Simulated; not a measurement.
**C5H9NO (N-methylpyrrolidone (NMP)): CCSD/STO-6G (sfX2C, density fitting with def2-universal-jkfit, cc-pVTZ-rifit for correlation, accuracy low, start density atoms)**

Aim: the adiabatic electron affinity of C5H9NO (N-methylpyrrolidone (NMP)) at CCSD/STO-6G (sfX2C, density fitting with def2-universal-jkfit, cc-pVTZ-rifit for correlation, accuracy low, start density atoms), from 2 runs. 

Program for the calculation: unnamed code.

4 further runs of the same task are left out: 2 for a known fault of the program, 1 that didn't finish, 1 set aside as unsound or not needed. Runs told in other sessions of the task aren't counted.

### 1 Starting point

C5H9NO: 16 atoms, total charge 0, spin state singlet. As SMILES, `CN1CCCC1=O`. The coordinates come from a PBE0-D4/def2-TZVP relaxation. This is one conformer, not always the lowest. The run starts from this shape.

Bond lengths: C1–N2 1.432 Å, N2–C3 1.442 Å, C3–C4 1.530 Å, C4–C5 1.524 Å, N2–C6 1.361 Å, C5–C6 1.517 Å, C6–O7 1.212 Å, C1–H8 1.090 Å, C1–H9 1.094 Å, C1–H10 1.096 Å, C3–H11 1.100 Å, C3–H12 1.094 Å, C4–H13 1.092 Å, C4–H14 1.090 Å, C5–H15 1.089 Å, C5–H16 1.095 Å. Some angles: C1–N2–C3 122.4°, C1–N2–C6 122.6°, C3–N2–C6 113.9°, N2–C3–C4 103.3°, C3–C4–C5 103.8°, C4–C5–C6 104.4°, N2–C6–C5 107.3°, N2–C6–O7 125.6°, C5–C6–O7 127.0°, N2–C1–H8 107.9°.

### 2 A structure relaxation at CCSD/STO-6G (sfX2C, density fitting with def2-universal-jkfit, cc-pVTZ-rifit for correlation, accuracy low, start density atoms)

Input file in.yaml:

```yaml
crystal:
  periodic: [false, false, false]
  atoms:
    - {symbol: C, position_ang: [-0.441180, -1.714950, -1.181340]}
    - {symbol: "N", position_ang: [-0.155430, -0.517020, -0.450170]}
    - {symbol: C, position_ang: [0.883280, -0.449300, 0.547320]}
    - {symbol: C, position_ang: [0.944530, 1.040880, 0.890770]}
    - {symbol: C, position_ang: [-0.456630, 1.545550, 0.568860]}
    - {symbol: C, position_ang: [-0.985660, 0.561950, -0.457270]}
    - {symbol: O, position_ang: [-1.975570, 0.686800, -1.144780]}
    - {symbol: H, position_ang: [-1.291970, -1.514500, -1.832080]}
    - {symbol: H, position_ang: [0.416840, -2.016470, -1.789490]}
    - {symbol: H, position_ang: [-0.694990, -2.542020, -0.508100]}
    - {symbol: H, position_ang: [0.625200, -1.062180, 1.423320]}
    - {symbol: H, position_ang: [1.829820, -0.828310, 0.150620]}
    - {symbol: H, position_ang: [1.675140, 1.532150, 0.244480]}
    - {symbol: H, position_ang: [1.245770, 1.212450, 1.924020]}
    - {symbol: H, position_ang: [-0.495200, 2.561620, 0.178100]}
    - {symbol: H, position_ang: [-1.123940, 1.503340, 1.435720]}
basis:
  gaussian:
    orbitals: STO-6G.json
    fitting: {mean_field: def2-universal-jkfit, correlation: cc-pVTZ-rifit}
magnetization: {spin_polarized: false}
hamiltonian: {pseudopotentials: {relativity: scalar}}
correlation: {method: ccsd}
accuracy: low
relax: {max_steps: 60}
output: {orbitals: {seedname: orbitals}}
```

The basis set STO-6G is read from a file made from the Basis Set Exchange's data (not shown).

Run with:

```console
$ dft run in.yaml --threads 1 --pin off --max-ram 3480MiB --events-out events.jsonl --progress --plain --runs-dir runs
```

Standard output, shortened:

```text
Warning: RAYON_NUM_THREADS=1 ignored (pool sized by the plan → 1); use --threads N
[...]
Functional definition: HF
  name "HF"
[...]
691 factors; integrals over basis functions are off by at most 3.1e-3 eV
837 factors; integrals over basis functions are off by at most 8.1e-4 eV
[...]
mean field -8792.27353537 eV, -323.1100928078 hartree, gradient 2.9e-6 eV, S^2 0.000000; 0 other end points of the search recorded, 0 dependent functions left out; unrestricted orbitals would lower it
[...]
7 core orbitals not correlated: weight in the atoms' cores, before any rotation towards them, 1.000 or more for the frozen orbitals, at most 0.000 for the correlated occupied ones
reference -8792.27353537 eV, -323.1100928078 hartree; 20, 20 occupied and 17, 17 virtual orbitals, 837 factors
second order -9.94936720 eV of doubles, -0.00000000 eV of singles
cycle   1  -11.36844805 eV  change    -1.4e0 eV  update   1.2e-1
[...]
relax step   1: F+E_penalty+E_count = -8804.53540497 eV  Δ(F+E_penalty+E_count) = +0.000e0 eV  max|allowed force component| = 3.606e0 eV/Å  Δτ_max = 0.0000 Å  (45 SCF iters, accepted)
[...]
relax step   4: F+E_penalty+E_count = -8805.17413606 eV  Δ(F+E_penalty+E_count) = -6.355e-2 eV  max|allowed force component| = 4.740e-1 eV/Å  Δτ_max = 0.2000 Å  (38 SCF iters, accepted)
[...]
Total energy: -8805.25677814 eV, -323.5872181794 hartree
Relativity: scalar
Atom 0 at    -0.450865    -1.748499    -1.197490 Å, force     0.000523    -0.000001    -0.001711 eV/Å
Atom 1 at     0.068529    -0.387035    -0.796835 Å, force    -0.001520    -0.001544     0.003177 eV/Å
Atom 2 at     0.961671    -0.427172     0.428084 Å, force    -0.000529    -0.001236    -0.004252 eV/Å
Atom 3 at     0.966359     1.062007     0.926846 Å, force     0.003969     0.002098     0.004113 eV/Å
Atom 4 at    -0.485426     1.571731     0.624055 Å, force    -0.005327     0.004658    -0.000819 eV/Å
Atom 5 at    -1.021024     0.582361    -0.480629 Å, force     0.002849     0.000318     0.000693 eV/Å
Atom 6 at    -2.132132     0.607102    -1.061014 Å, force    -0.000889    -0.000658    -0.001603 eV/Å
Atom 7 at    -1.199844    -1.614185    -2.005858 Å, force    -0.000401    -0.000691    -0.000147 eV/Å
Atom 8 at     0.392483    -2.360668    -1.582762 Å, force    -0.000587     0.000641     0.000816 eV/Å
Atom 9 at    -0.930711    -2.298281    -0.353270 Å, force    -0.000471    -0.000376    -0.000173 eV/Å
Atom 10 at     0.558474    -1.107236     1.218757 Å, force    -0.000003     0.000114     0.000595 eV/Å
Atom 11 at     1.977149    -0.784905     0.145873 Å, force     0.001011    -0.000367    -0.000626 eV/Å
Atom 12 at     1.708094     1.646275     0.345559 Å, force    -0.000909    -0.000399     0.000262 eV/Å
Atom 13 at     1.226194     1.134256     2.002151 Å, force    -0.000489     0.000177    -0.000051 eV/Å
Atom 14 at    -0.504031     2.620710     0.264479 Å, force     0.000254    -0.002174     0.000794 eV/Å
Atom 15 at    -1.134911     1.503529     1.522034 Å, force     0.002517    -0.000562    -0.001069 eV/Å
Dipole moment:     0.229702    -0.119310     0.333146 e Å
```

Run time: 51 s. Hardware: 1 thread of Arm Neoverse V2, shared host; peak memory 0.64 GiB.

Steps, from the record of the run:

| step | energy from the first frame kept (eV) | largest force (eV/Å) |
| --- | --- | --- |
| 1 | 0.0000 | 4.4597 |
| 2 | -0.5324 | 0.8911 |
| 3 | -0.5752 | 0.4052 |
| 4 | -0.6387 | 0.6047 |
| 5 | -0.6413 | 0.9668 |
| 6 | -0.6940 | 0.8689 |
| 7 | -0.7152 | 0.4388 |
| 8 | -0.7199 | 0.1381 |
| 9 | -0.7209 | 0.0370 |
| 10 | -0.7211 | 0.0243 |
| 11 | -0.7213 | 0.0083 |
| 12 | -0.7214 | 0.0071 |

After the run. Bond lengths: C1–N2 1.511 Å, N2–C3 1.516 Å, C3–C4 1.570 Å, C4–C5 1.568 Å, N2–C6 1.492 Å, C5–C6 1.577 Å, C6–O7 1.254 Å, C1–H8 1.110 Å, C1–H9 1.111 Å, C1–H10 1.116 Å, C3–H11 1.118 Å, C3–H12 1.113 Å, C4–H13 1.109 Å, C4–H14 1.109 Å, C5–H15 1.109 Å, C5–H16 1.110 Å. Some angles: C1–N2–C3 113.1°, C1–N2–C6 113.0°, C3–N2–C6 106.0°, N2–C3–C4 103.5°, C3–C4–C5 104.1°, C4–C5–C6 104.2°, N2–C6–C5 107.9°, N2–C6–O7 124.2°, C5–C6–O7 127.8°, N2–C1–H8 108.4°.

[end of part 1 of 2]
